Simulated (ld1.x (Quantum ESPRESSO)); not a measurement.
# A PAW potential for lead, from input to tests

Aim: build the potential from the settings below, then test how well it stands in for the atom: other configurations, scattering, ghost states and the plane-wave cutoff that it needs.

Program: ld1.x (Quantum ESPRESSO) 7.5. Reference atom: PBE, scalar-relativistic, spherical and spin-unpolarised. All values are calculated.

## (1) The design

Typed settings, in words:

* element: lead (Pb, Z = 82)
* type: PAW
* frozen core: [Xe] 4f14
* valence charge: 14
* reference configuration: 5d10 6s2 6p2
* partial waves: 6s (bound): rcut 1.60, rcutus 2.10 bohr; 6s channel at -0.4 Ry: rcut 1.60, rcutus 2.10 bohr; 6p (bound): rcut 2.15, rcutus 3.00 bohr; 6p channel at 0.85 Ry: rcut 2.15, rcutus 3.00 bohr; 5d (bound): rcut 1.75, rcutus 1.85 bohr; 5d channel at -0.95 Ry: rcut 1.75, rcutus 1.85 bohr
* local potential: all-electron potential smoothed inside 2.60 bohr (lloc = -1)
* core correction: Bessel-smoothed model core, default radius (core density twice the valence density)
* augmentation charge: BG, radius 1.60 bohr

The outer shells as boxes (Hund's rule for the drawing; the calculation is spin-unpolarised):

```
[Xe] core
4f [↑↓][↑↓][↑↓][↑↓][↑↓][↑↓][↑↓]
5d [↑↓][↑↓][↑↓][↑↓][↑↓]
6s [↑↓]
6p [↑ ][↑ ][  ]
```

## (2) Generating the potential

Pb.in reads:

```
 &input
   title='Pb', zed=82., rel=1, dft='PBE', iswitch=3,
   config='[Xe] 4f14 5d10 6s2 6p2',
   nld=3, rlderiv=3.25, eminld=-4.0, emaxld=5.0, deld=0.02
 /
 &inputp
   pseudotype=3, lpaw=.true., tm=.true., lloc=-1, rcloc=2.60,
   nlcc=.true., new_core_ps=.true.,
   which_augfun='BG', rmatch_augfun=1.60,
   file_pseudopw='Pb.UPF', file_wfcaegen='ae.wfc', file_wfcncgen='nc.wfc', file_beta='beta', file_chi='chi', file_wfcusgen='us.wfc'
 /
6
6S  1  0   2.00   0.00  1.60  2.10  0.0
6S  1  0   0.00  -0.40  1.60  2.10  0.0
6P  2  1   2.00   0.00  2.15  3.00  0.0
6P  2  1   0.00   0.85  2.15  3.00  0.0
5D  3  2  10.00   0.00  1.75  1.85  0.0
5D  3  2   0.00  -0.95  1.75  1.85  0.0
 &test
   configts(1)='5d10 6s2 6p2'
 /
```

Run with:

```sh
ld1.x < Pb.in > Pb.out
```

The output, Pb.out (without the banner and most projector matrices):

```text
     Program LD1 v.7.5
     --------------------------- All-electron run ----------------------------

     Pb
     scalar relativistic calculation

     atomic number is 82.00
     dft =PBE   lsd =0 sic =0 latt =0  beta=0.20 tr2=1.0E-14
     Exchange-correlation= PBE
                           (   1   4   3   4   0   0   0)
     mesh =1281 r(mesh) =  98.81810 a.u. xmin = -7.00 dx = 0.01250
     1 Ry =  13.60569312 eV, c = 137.03599908

     n l     nl                  e(Ry)          e(Ha)          e(eV)
     1 0     1S 1( 2.00)     -6478.0679     -3239.0339    -88138.6038
     2 0     2S 1( 2.00)     -1158.6573      -579.3286    -15764.3356
     2 1     2P 1( 6.00)      -993.6451      -496.8225    -13519.2297
     3 0     3S 1( 2.00)      -278.1385      -139.0693     -3784.2672
     3 1     3P 1( 6.00)      -230.8358      -115.4179     -3140.6813
     4 0     4S 1( 2.00)       -62.9731       -31.4865      -856.7923
     4 1     4P 1( 6.00)       -47.4752       -23.7376      -645.9325
     3 2     3D 1(10.00)      -182.6494       -91.3247     -2485.0723
     5 0     5S 1( 2.00)       -10.5956        -5.2978      -144.1611
     5 1     5P 1( 6.00)        -6.3087        -3.1544       -85.8346
     4 2     4D 1(10.00)       -29.5533       -14.7766      -402.0927
     4 3     4F 1(14.00)        -9.7674        -4.8837      -132.8923
     5 2     5D 1(10.00)        -1.5565        -0.7782       -21.1771
     6 0     6S 1( 2.00)        -0.8849        -0.4425       -12.0398
     6 1     6P 1( 2.00)        -0.2571        -0.1285        -3.4974

     final scf error:  3.7E-15 reached in  31 iterations

     Etot =  -41763.824751 Ry,  -20881.912375 Ha, -568225.783204 eV

     Ekin =   47222.243069 Ry,   23611.121535 Ha,  642491.347777 eV
     Encl = -104292.783425 Ry,  -52146.391713 Ha,-1418975.606225 eV
     Eh   =   16079.498780 Ry,    8039.749390 Ha,  218772.725967 eV
     Exc  =    -772.783175 Ry,    -386.391587 Ha,  -10514.250723 eV

     normalization and overlap integrals

     s(1S/1S) =  1.000000  <r> =   0.0160  <r2> =    0.0004  r(max) =   0.0099
     s(2S/2S) =  1.000000  <r> =   0.0676  <r2> =    0.0054  r(max) =   0.0575
     s(2P/2P) =  1.000000  <r> =   0.0614  <r2> =    0.0046  r(max) =   0.0476
     s(3S/3S) =  1.000000  <r> =   0.1745  <r2> =    0.0348  r(max) =   0.1601
     s(3P/3P) =  1.000000  <r> =   0.1765  <r2> =    0.0361  r(max) =   0.1622
     s(4S/4S) =  1.000000  <r> =   0.3842  <r2> =    0.1665  r(max) =   0.3609
     s(4P/4P) =  1.000000  <r> =   0.4100  <r2> =    0.1909  r(max) =   0.3842
     s(3D/3D) =  1.000000  <r> =   0.1599  <r2> =    0.0299  r(max) =   0.1311
     s(5S/5S) =  1.000000  <r> =   0.8534  <r2> =    0.8160  r(max) =   0.7932
     s(5P/5P) =  1.000000  <r> =   0.9771  <r2> =    1.0769  r(max) =   0.8766
     s(4D/4D) =  1.000000  <r> =   0.4310  <r2> =    0.2143  r(max) =   0.3890
     s(4F/4F) =  1.000000  <r> =   0.4539  <r2> =    0.2467  r(max) =   0.3520
     s(5D/5D) =  1.000000  <r> =   1.3050  <r2> =    1.9863  r(max) =   1.0707
     s(6S/6S) =  1.000000  <r> =   2.3105  <r2> =    6.0709  r(max) =   1.9509
     s(6P/6P) =  1.000000  <r> =   3.3779  <r2> =   13.3649  r(max) =   2.6665

     ------------------------ End of All-electron run ------------------------

     --------------------- Generating PAW atomic setup --------------------

      Generating local potential from pseudized AE potential:
      Matching radius rcloc =   2.6000

      Local pseudo, rcloc= 2.568 Estimated cut-off energy=     3.78 Ry

      Computing core charge for nlcc:

       r > 0.89 : true rho core
      Core charge pseudized with two Bessel functions
      Integrated core pseudo-charge :  20.78
      Wfc-us  6S rcutus= 2.103  Estimated cut-off energy=    10.34 Ry
      Wfc-us  6S rcutus= 2.103  Estimated cut-off energy=    11.10 Ry
      Wfc-us  6P rcutus= 2.984  Estimated cut-off energy=     8.59 Ry
      Wfc-us  6P rcutus= 2.984  Estimated cut-off energy=    12.12 Ry
      Wfc-us  5D rcutus= 1.856  Estimated cut-off energy=    34.64 Ry
      Wfc-us  5D rcutus= 1.856  Estimated cut-off energy=    40.18 Ry

     Required augmentation: BG   radius:    1.600000
     Message from routine us2paw:
     WARNING: using Bloechl style augmentation functions is not a good idea, as analytical overlap are not implemented in pwscf: use BESSEL or GAUSS instead.
     Message from routine us2paw:
     WARNING: using Bloechl style augmentation functions is not a good idea, as analytical overlap are not implemented in pwscf: use BESSEL or GAUSS instead.
     Message from routine us2paw:
     WARNING: using Bloechl style augmentation functions is not a good idea, as analytical overlap are not implemented in pwscf: use BESSEL or GAUSS instead.
     Message from routine us2paw:
     WARNING: using Bloechl style augmentation functions is not a good idea, as analytical overlap are not implemented in pwscf: use BESSEL or GAUSS instead.
     [... 1 repeated line left out ...]
     WARNING: using Bloechl style augmentation functions is not a good idea, as analytical overlap are not implemented in pwscf: use BESSEL or GAUSS instead.
     [... 1 repeated line left out ...]
     WARNING: using Bloechl style augmentation functions is not a good idea, as analytical overlap are not implemented in pwscf: use BESSEL or GAUSS instead.
     [... 1 repeated line left out ...]
     WARNING: using Bloechl style augmentation functions is not a good idea, as analytical overlap are not implemented in pwscf: use BESSEL or GAUSS instead.
     [... 1 repeated line left out ...]
     WARNING: using Bloechl style augmentation functions is not a good idea, as analytical overlap are not implemented in pwscf: use BESSEL or GAUSS instead.
     [... 1 repeated line left out ...]
     WARNING: using Bloechl style augmentation functions is not a good idea, as analytical overlap are not implemented in pwscf: use BESSEL or GAUSS instead.
     [... 1 repeated line left out ...]
     WARNING: using Bloechl style augmentation functions is not a good idea, as analytical overlap are not implemented in pwscf: use BESSEL or GAUSS instead.
     [... 1 repeated line left out ...]
     WARNING: using Bloechl style augmentation functions is not a good idea, as analytical overlap are not implemented in pwscf: use BESSEL or GAUSS instead.
     [... 1 repeated line left out ...]
     WARNING: using Bloechl style augmentation functions is not a good idea, as analytical overlap are not implemented in pwscf: use BESSEL or GAUSS instead.
     [... 1 repeated line left out ...]
     WARNING: using Bloechl style augmentation functions is not a good idea, as analytical overlap are not implemented in pwscf: use BESSEL or GAUSS instead.
     [... 1 repeated line left out ...]
     WARNING: using Bloechl style augmentation functions is not a good idea, as analytical overlap are not implemented in pwscf: use BESSEL or GAUSS instead.
     [... 1 repeated line left out ...]
     WARNING: using Bloechl style augmentation functions is not a good idea, as analytical overlap are not implemented in pwscf: use BESSEL or GAUSS instead.
     [... 1 repeated line left out ...]
     WARNING: using Bloechl style augmentation functions is not a good idea, as analytical overlap are not implemented in pwscf: use BESSEL or GAUSS instead.
     [... 1 repeated line left out ...]
     WARNING: using Bloechl style augmentation functions is not a good idea, as analytical overlap are not implemented in pwscf: use BESSEL or GAUSS instead.
     [... 1 repeated line left out ...]
     WARNING: using Bloechl style augmentation functions is not a good idea, as analytical overlap are not implemented in pwscf: use BESSEL or GAUSS instead.
     [... 1 repeated line left out ...]
     WARNING: using Bloechl style augmentation functions is not a good idea, as analytical overlap are not implemented in pwscf: use BESSEL or GAUSS instead.
     [... 1 repeated line left out ...]
     WARNING: using Bloechl style augmentation functions is not a good idea, as analytical overlap are not implemented in pwscf: use BESSEL or GAUSS instead.
     [... 1 repeated line left out ...]
     WARNING: using Bloechl style augmentation functions is not a good idea, as analytical overlap are not implemented in pwscf: use BESSEL or GAUSS instead.
     [... 1 repeated line left out ...]
     WARNING: using Bloechl style augmentation functions is not a good idea, as analytical overlap are not implemented in pwscf: use BESSEL or GAUSS instead.
     [... 1 repeated line left out ...]
     WARNING: using Bloechl style augmentation functions is not a good idea, as analytical overlap are not implemented in pwscf: use BESSEL or GAUSS instead.
     [... 1 repeated line left out ...]
     WARNING: using Bloechl style augmentation functions is not a good idea, as analytical overlap are not implemented in pwscf: use BESSEL or GAUSS instead.
     [... 1 repeated line left out ...]
     WARNING: using Bloechl style augmentation functions is not a good idea, as analytical overlap are not implemented in pwscf: use BESSEL or GAUSS instead.
     [... 1 repeated line left out ...]
     WARNING: using Bloechl style augmentation functions is not a good idea, as analytical overlap are not implemented in pwscf: use BESSEL or GAUSS instead.
     Gaussians generated with zeta:    12.086487

     Estimated PAW energy = -870.296247 Ryd

     The PAW screened D coefficients
     1.22047     0.96541     0.00000     0.00000     0.00000     0.00000
     0.96541     0.76400     0.00000     0.00000     0.00000     0.00000
     0.00000     0.00000     0.41116     0.41405     0.00000     0.00000
     0.00000     0.00000     0.41405     0.42770     0.00000     0.00000
     0.00000     0.00000     0.00000     0.00000    -3.09860    -1.73438
     0.00000     0.00000     0.00000     0.00000    -1.73438    -0.97808

     The PAW descreened D coefficients (US)
    -0.54614    -0.44166     0.00000     0.00000     0.00000     0.00000
    -0.44166    -0.35672     0.00000     0.00000     0.00000     0.00000
     0.00000     0.00000    -0.89584    -0.90990     0.00000     0.00000
     0.00000     0.00000    -0.90990    -0.94462     0.00000     0.00000
     0.00000     0.00000     0.00000     0.00000    -0.25013    -0.08254
     0.00000     0.00000     0.00000     0.00000    -0.08254    -0.02054

     ------------------- End of pseudopotential generation -------------------

     [... the all-electron block is printed once more ...]


     Computing logarithmic derivative in   3.23669
     Computing logarithmic derivative in   3.23669
     Computing the partial wave expansion
     R is outside the sphere for l=    0 j= 0.00
     R is outside the sphere for l=    0 j= 0.00
     R is outside the sphere for l=    1 j= 0.00
     R is outside the sphere for l=    1 j= 0.00
     R is outside the sphere for l=    2 j= 0.00
     R is outside the sphere for l=    2 j= 0.00

     ---------------------- Testing the pseudopotential ----------------------

     Pb
     scalar relativistic calculation

     atomic number is 82.00   valence charge is 14.00
     dft = SLA  PW   PBX  PBC   lsd =0 sic =0 latt =0  beta=0.20 tr2=1.0E-14
     mesh =1281 r(mesh) =  98.81810 xmin = -7.00 dx = 0.01250

     n l     nl             e AE (Ry)        e PS (Ry)    De AE-PS (Ry)
     3 2     5D   1(10.00)       -1.55649       -1.55649        0.00000
     1 0     6S   1( 2.00)       -0.88491       -0.88491        0.00000
     2 1     6P   1( 2.00)       -0.25706       -0.25706        0.00000

     eps = 1.5E-17  iter =  4

     Etot =  -41763.824751 Ry,  -20881.912375 Ha, -568225.783204 eV
     Etotps =  -870.296251 Ry,    -435.148126 Ha,  -11840.983719 eV

     Ekin =     259.842636 Ry,     129.921318 Ha,    3535.339172 eV
     Encl =    -464.240006 Ry,    -232.120003 Ha,   -6316.307053 eV
     Ehrt =     106.884291 Ry,      53.442146 Ha,    1454.234865 eV
     Ecxc =    -772.783173 Ry,    -386.391586 Ha,  -10514.250702 eV
     (Ecc =     -55.469590 Ry,     -27.734795 Ha,    -754.702221 eV)

     ---------------------- End of pseudopotential test ----------------------
```

It took 2 s on 1 thread of Neoverse-V2, shared host. (Generation and the later configuration tests together.)

Partial waves on a coarse radial grid (AE all-electron, PS pseudo):

```csv
r (bohr),6p AE,6p PS,5d AE,5d PS
0.150,-0.0966,0.0069,0.1875,0.0063
0.300,0.1580,0.0272,-0.4766,0.0474
0.450,0.0349,0.0598,-0.2567,0.1443
0.600,-0.1723,0.1029,0.2744,0.2958
0.750,-0.2576,0.1541,0.6904,0.4781
0.900,-0.2220,0.2107,0.9131,0.6542
1.050,-0.1168,0.2699,0.9827,0.7864
1.200,0.0141,0.3289,0.9573,0.8504
1.350,0.1441,0.3853,0.8819,0.8421
1.500,0.2602,0.4370,0.7856,0.7780
1.650,0.3573,0.4822,0.6849,0.6851
1.800,0.4349,0.5201,0.5888,0.5888
1.950,0.4944,0.5502,0.5013,0.5013
2.100,0.5378,0.5725,0.4239,0.4239
2.250,0.5675,0.5876,0.3568,0.3568
2.400,0.5859,0.5962,0.2993,0.2993
2.550,0.5948,0.5992,0.2504,0.2504
2.700,0.5961,0.5974,0.2090,0.2090
2.850,0.5913,0.5914,0.1743,0.1743
3.000,0.5816,0.5816,0.1451,0.1451
3.150,0.5682,0.5682,0.1207,0.1207
3.300,0.5520,0.5520,0.1003,0.1003
3.450,0.5336,0.5336,0.0834,0.0834
3.600,0.5137,0.5137,0.0692,0.0692
3.750,0.4928,0.4928,0.0575,0.0575
3.900,0.4713,0.4713,0.0477,0.0477
```

(Continued in part 2 of 2.)
